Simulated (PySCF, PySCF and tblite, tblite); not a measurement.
# C6H5NS: a path driven as rotation about a bond, and NMR exchange, part 2 of 2

PySCF and tblite. Atoms count from 0. Earlier steps stand in the parts before.

## Step 11: Shieldings, start: PBE0/pcSseg-1 in acetone

The job: settings as JSON, then the geometry in Å.

```
{"job": {"kind": "nmr", "xc": "PBE0", "basis": "pcSseg-1", "solvent": "acetone", "pop": false}, "charge": 0, "multiplicity": 1}
C      3.437224     0.239846     1.234612
C      2.326301     0.150295     0.782283
C      1.027738     0.054790     0.279824
C      0.614197    -0.452286    -0.918756
C     -0.779705    -0.393305    -1.106135
C     -1.436245     0.164485    -0.045172
N     -2.779854     0.444140     0.066787
S     -0.338713     0.628496     1.219954
H      4.413136     0.309306     1.611111
H      1.298449    -0.857901    -1.642844
H     -1.280888    -0.745593    -1.989811
H     -3.382754    -0.117338    -0.514849
H     -3.123275     0.575550     1.005269
```

Output:

```text
coarse grid: 12304 points
cycle   1  E = -683.8924098390  dE =  1.569e+00  |g| = 4.427e-01  |ddm| = 3.975e+00
cycle   2  E = -683.8852860858  dE =  7.124e-03  |g| = 4.789e-01  |ddm| = 9.534e-01
cycle   3  E = -683.9406480745  dE = -5.536e-02  |g| = 8.629e-02  |ddm| = 4.950e-01
cycle   4  E = -683.9423891886  dE = -1.741e-03  |g| = 2.937e-02  |ddm| = 1.036e-01
cycle   5  E = -683.9425714406  dE = -1.823e-04  |g| = 1.161e-02  |ddm| = 3.132e-02
cycle   6  E = -683.9426002109  dE = -2.877e-05  |g| = 3.210e-03  |ddm| = 1.201e-02
cycle   7  E = -683.9426022784  dE = -2.068e-06  |g| = 1.542e-03  |ddm| = 3.854e-03
final grid: 116848 points
cycle   8  E = -683.9909777522  dE = -2.280e-05  |g| = 9.474e-03  |ddm| = 6.622e-02
cycle   9  E = -683.9909586154  dE =  1.914e-05  |g| = 1.299e-02  |ddm| = 2.162e-02
cycle  10  E = -683.9909986605  dE = -4.005e-05  |g| = 1.883e-03  |ddm| = 1.314e-02
cycle  11  E = -683.9909995896  dE = -9.291e-07  |g| = 3.445e-04  |ddm| = 2.031e-03
cycle  12  E = -683.9909996140  dE = -2.438e-08  |g| = 1.477e-04  |ddm| = 4.255e-04
cycle  13  E = -683.9909996192  dE = -5.243e-09  |g| = 4.533e-05  |ddm| = 1.609e-04
cycle  14  E = -683.9909996197  dE = -4.839e-10  |g| = 1.089e-05  |ddm| = 4.638e-05
converged SCF energy = -683.9909996197

GIAO shielding tensors (ppm)
atom      isotropic    diamagn.    paramagn.     s11        s22        s33       span
  0 C       97.678     258.266    -160.588     27.419     65.769    199.846    172.427
  1 C      103.595     241.456    -137.861      3.287      9.050    298.447    295.160
  2 C       77.339     266.058    -188.719      5.186     99.214    127.618    122.432
  3 C       43.128     247.910    -204.781    -43.113     30.327    142.171    185.284
  4 C       79.846     251.812    -171.966     27.343     68.825    143.371    116.028
  5 C       20.091     257.762    -237.671    -47.605      1.006    106.873    154.478
  6 N      189.352     316.105    -126.753    131.613    193.139    243.304    111.692
  7 S      293.584    1056.140    -762.556    156.002    342.282    382.467    226.465
  8 H       28.281      33.336      -5.055     24.188     24.491     36.162     11.974
  9 H       24.368      30.647      -6.279     21.965     23.450     27.690      5.725
 10 H       25.485      30.944      -5.459     22.029     26.100     28.327      6.298
 11 H       27.153      29.191      -2.038     20.414     25.051     35.995     15.582
 12 H       27.197      29.435      -2.238     19.945     26.110     35.535     15.590
```

It took 15 s on 1 thread of AMD EPYC 7B13, shared host; peak memory 0.88 GiB.

Key values: HOMO -5.72 eV, LUMO -0.84 eV; dipole 4.00 D.

## Step 12: Single-point energy, saddle of leg 1: PBE0/pcSseg-1 in acetone

The job: settings as JSON, then the geometry in Å.

```
{"job": {"kind": "sp", "xc": "PBE0", "basis": "pcSseg-1", "solvent": "acetone", "pop": false}, "charge": 0, "multiplicity": 1}
C      3.391738     0.166218     1.297453
C      2.295161     0.092169     0.810038
C      1.006751     0.015685     0.272624
C      0.642447    -0.338866    -0.995665
C     -0.750469    -0.309907    -1.202701
C     -1.459722     0.063767    -0.104693
N     -2.846530     0.179517    -0.019576
S     -0.381699     0.398295     1.252409
H      4.356761     0.224551     1.703221
H      1.357574    -0.610807    -1.751341
H     -1.224575    -0.557000    -2.134740
H     -3.244958    -0.448385     0.671127
H     -3.142479     1.124765     0.201846
```

Output:

```text
coarse grid: 12304 points
cycle   1  E = -683.8870223686  dE =  1.536e+00  |g| = 4.474e-01  |ddm| = 3.960e+00
cycle   2  E = -683.8759456620  dE =  1.108e-02  |g| = 5.002e-01  |ddm| = 9.534e-01
cycle   3  E = -683.9343869633  dE = -5.844e-02  |g| = 9.266e-02  |ddm| = 5.193e-01
cycle   4  E = -683.9364090905  dE = -2.022e-03  |g| = 3.255e-02  |ddm| = 1.128e-01
cycle   5  E = -683.9366211753  dE = -2.121e-04  |g| = 1.418e-02  |ddm| = 3.284e-02
cycle   6  E = -683.9366641249  dE = -4.295e-05  |g| = 4.174e-03  |ddm| = 1.459e-02
cycle   7  E = -683.9366679890  dE = -3.864e-06  |g| = 1.599e-03  |ddm| = 4.887e-03
final grid: 116848 points
cycle   8  E = -683.9849746983  dE = -2.261e-05  |g| = 9.675e-03  |ddm| = 6.949e-02
cycle   9  E = -683.9849536166  dE =  2.108e-05  |g| = 1.337e-02  |ddm| = 2.346e-02
cycle  10  E = -683.9849968980  dE = -4.328e-05  |g| = 1.622e-03  |ddm| = 1.421e-02
cycle  11  E = -683.9849975784  dE = -6.804e-07  |g| = 3.528e-04  |ddm| = 1.853e-03
cycle  12  E = -683.9849976041  dE = -2.564e-08  |g| = 1.480e-04  |ddm| = 4.252e-04
cycle  13  E = -683.9849976092  dE = -5.175e-09  |g| = 5.082e-05  |ddm| = 1.639e-04
cycle  14  E = -683.9849976099  dE = -6.203e-10  |g| = 1.018e-05  |ddm| = 5.221e-05
converged SCF energy = -683.9849976099
```

Run time: 8.2 s. Hardware: 1 thread of AMD EPYC 7B13, shared host; peak memory 0.65 GiB.

In short: HOMO -6.55 eV, LUMO -1.25 eV; dipole 1.54 D.

Single-point energy: PBE0/pcSseg-1 in acetone:

The job: settings as JSON, then the geometry in Å.

```
{"job": {"kind": "sp", "xc": "PBE0", "basis": "pcSseg-1", "solvent": "acetone", "pop": false}, "charge": 0, "multiplicity": 1}
C      3.371129     0.170145     1.306175
C      2.274923     0.095943     0.818169
C      0.994376     0.013453     0.262140
C      0.661395    -0.345909    -1.015265
C     -0.726029    -0.324510    -1.246342
C     -1.450368     0.048888    -0.152651
N     -2.836817     0.191129     0.021609
S     -0.419345     0.388215     1.209946
H      4.332620     0.230979     1.719969
H      1.391951    -0.614797    -1.757243
H     -1.176028    -0.577142    -2.191487
H     -3.231721     0.898206    -0.587982
H     -3.334527    -0.680990    -0.116942
```

Output:

```text
coarse grid: 12304 points
cycle   1  E = -683.8865125871  dE =  1.541e+00  |g| = 4.445e-01  |ddm| = 3.964e+00
cycle   2  E = -683.8778478553  dE =  8.665e-03  |g| = 4.882e-01  |ddm| = 9.865e-01
cycle   3  E = -683.9334782884  dE = -5.563e-02  |g| = 9.065e-02  |ddm| = 5.080e-01
cycle   4  E = -683.9353784285  dE = -1.900e-03  |g| = 3.401e-02  |ddm| = 1.116e-01
cycle   5  E = -683.9356189932  dE = -2.406e-04  |g| = 1.330e-02  |ddm| = 3.514e-02
cycle   6  E = -683.9356560597  dE = -3.707e-05  |g| = 4.226e-03  |ddm| = 1.427e-02
cycle   7  E = -683.9356600341  dE = -3.974e-06  |g| = 1.599e-03  |ddm| = 4.791e-03
final grid: 116848 points
cycle   8  E = -683.9838297257  dE = -2.399e-05  |g| = 9.345e-03  |ddm| = 6.996e-02
cycle   9  E = -683.9838113459  dE =  1.838e-05  |g| = 1.269e-02  |ddm| = 2.281e-02
cycle  10  E = -683.9838504103  dE = -3.906e-05  |g| = 1.621e-03  |ddm| = 1.365e-02
cycle  11  E = -683.9838510874  dE = -6.771e-07  |g| = 3.293e-04  |ddm| = 1.786e-03
cycle  12  E = -683.9838511090  dE = -2.165e-08  |g| = 1.503e-04  |ddm| = 4.175e-04
cycle  13  E = -683.9838511145  dE = -5.460e-09  |g| = 4.735e-05  |ddm| = 1.668e-04
cycle  14  E = -683.9838511150  dE = -5.307e-10  |g| = 9.984e-06  |ddm| = 4.684e-05
converged SCF energy = -683.9838511150
```

Run time: 7.9 s. Hardware: 1 thread of AMD EPYC 7B13, shared host; peak memory 0.65 GiB.

Key values: HOMO -6.53 eV, LUMO -1.21 eV; dipole 3.27 D.

## Step 13: Second level: PBE0/pcSseg-1 + D3(BJ), IEF-PCM acetone

The job: settings as JSON, then the geometry in Å.

```
{"job": {"smiles": "C#Cc1ccc(N)s1", "charge": 0, "mult": 1, "motion": "rotation", "what": "aryl amine", "atoms": [5, 6], "drives": [{"terms": [["t", [4, 5, 6, 11], 0.25], ["t", [4, 5, 6, 12], 0.25], ["t", [7, 5, 6, 11], 0.25], ["t", [7, 5, 6, 12], 0.25]], "by": 180, "n": 12}], "flip": [5, 6], "study": "path", "level": {"kind": "nmr", "xc": "PBE0", "basis": "pcSseg-1", "solvent": "acetone", "wide": true}, "fields": [200, 250, 600], "first": 3, "seed": 491, "kind": "pathvar"}, "charge": 0, "multiplicity": 1}
C      3.437224     0.239846     1.234612
C      2.326301     0.150295     0.782283
C      1.027738     0.054790     0.279824
C      0.614197    -0.452286    -0.918756
C     -0.779705    -0.393305    -1.106135
C     -1.436245     0.164485    -0.045172
N     -2.779854     0.444140     0.066787
S     -0.338713     0.628496     1.219954
H      4.413136     0.309306     1.611111
H      1.298449    -0.857901    -1.642844
H     -1.280888    -0.745593    -1.989811
H     -3.382754    -0.117338    -0.514849
H     -3.123275     0.575550     1.005269
```

Output:

```text
stationary points (kcal/mol above the start)
  n  kind          group   xTB      DFT    lowest mode
  0  minimum      C1       0.00     0.00     100.9
  1  saddle       Cs       4.09     3.76    -238.7
  2  saddle       Cs       6.15     4.49    -315.5
  3  minimum      C1       0.00     0.00     100.9

GFN2-xTB energies: T/K, barrier G, reaction G (kcal/mol), k forward, k back (1/s)
 150.00     3.87    -0.00   7.25e+06   7.25e+06
 200.00     3.91    -0.00   2.23e+08   2.23e+08
 250.00     3.98    -0.00   1.77e+09   1.77e+09
 298.15     4.06    -0.00   6.77e+09   6.77e+09
 350.00     4.17    -0.00   1.92e+10   1.91e+10
 400.00     4.29    -0.00   4.07e+10   4.06e+10
 500.00     4.58    -0.00   1.18e+11   1.18e+11

PBE0/pcSseg-1 + D3(BJ), IEF-PCM dimethylsulfoxide energies: T/K, barrier G, reaction G (kcal/mol), k forward, k back (1/s)
 150.00     3.62    -0.00   1.85e+07   1.85e+07
 200.00     3.66    -0.00   4.93e+08   4.93e+08
 250.00     3.73    -0.00   3.62e+09   3.61e+09
 298.15     3.81    -0.00   1.32e+10   1.32e+10
 350.00     3.92    -0.00   3.59e+10   3.59e+10
 400.00     4.04    -0.00   7.39e+10   7.38e+10
 500.00     4.33    -0.00   2.03e+11   2.02e+11

PBE0/pcSseg-1 + D3(BJ), IEF-PCM acetone energies: T/K, barrier G, reaction G (kcal/mol), k forward, k back (1/s)
 150.00     3.54    -0.00   2.43e+07   2.43e+07
 200.00     3.58    -0.00   6.05e+08   6.04e+08
 250.00     3.65    -0.00   4.26e+09   4.26e+09
 298.15     3.73    -0.00   1.52e+10   1.52e+10
 350.00     3.84    -0.00   4.04e+10   4.04e+10
 400.00     3.96    -0.00   8.19e+10   8.18e+10
 500.00     4.25    -0.00    2.2e+11    2.2e+11
```

Wall time 86 s (1 thread of AMD EPYC 7B13, shared host); peak memory 0.9 GiB. This counts the runs that the step sums up.

Barriers by level (kcal/mol; entropies in cal/(mol K)). Zero-point and thermal terms come from xTB in every row. ΔG‡ leaves symmetry out; the rate counts one path and all 2 saddles; effective ΔG‡, where given, is the barrier that would give that rate by Eyring's equation alone:

| level | ΔE‡ | with zero-point | ΔH‡ | ΔS‡ | ΔG‡ (298 K) | ΔE of reaction | k at 298 K (1/s) | effective ΔG‡ |
| --- | --- | --- | --- | --- | --- | --- | --- | --- |
| GFN2-xTB | 4.09 | 3.84 | 3.48 | -1.9 | 4.06 | 0.00 | 6.8e+09 | 4.04 |
| PBE0/pcSseg-1 + D3(BJ), IEF-PCM dimethylsulfoxide | 3.84 | 3.59 | 3.23 | -1.9 | 3.81 | 0.00 | 1.3e+10 | 3.65 |
| PBE0/pcSseg-1 + D3(BJ), IEF-PCM acetone | 3.76 | 3.51 | 3.15 | -1.9 | 3.73 | 0.00 | 1.5e+10 | 3.56 |

## Step 14: Outcome

This closing draws on all 2 parts.

| quantity | value |
| --- | --- |
| barrier (PBE0/pcSseg-1 + D3(BJ), IEF-PCM dimethylsulfoxide) | ΔE‡ 3.8, ΔG‡(298 K) 3.8 kcal/mol |
| barrier (GFN2-xTB) | ΔE‡ 4.1 kcal/mol |
| rate at 298 K | 1.3e+10 s⁻¹ |
| end of the path | the start, renumbered or mirrored |
| coalescence of 1H H11 | 76 K at 600 MHz |

**Reading.** DFT puts the top 3.8 kcal/mol above the start (xTB: 4.1); the rate from the DFT barrier is 1.3e+10 s⁻¹ at 298 K. An error of 1.4 kcal/mol changes that rate tenfold. The 1H lines of H11 and its partners, 29 Hz apart at 600 MHz, merge at 76 K, so by this path alone the exchange at 298 K is fast for them; other paths were not followed.
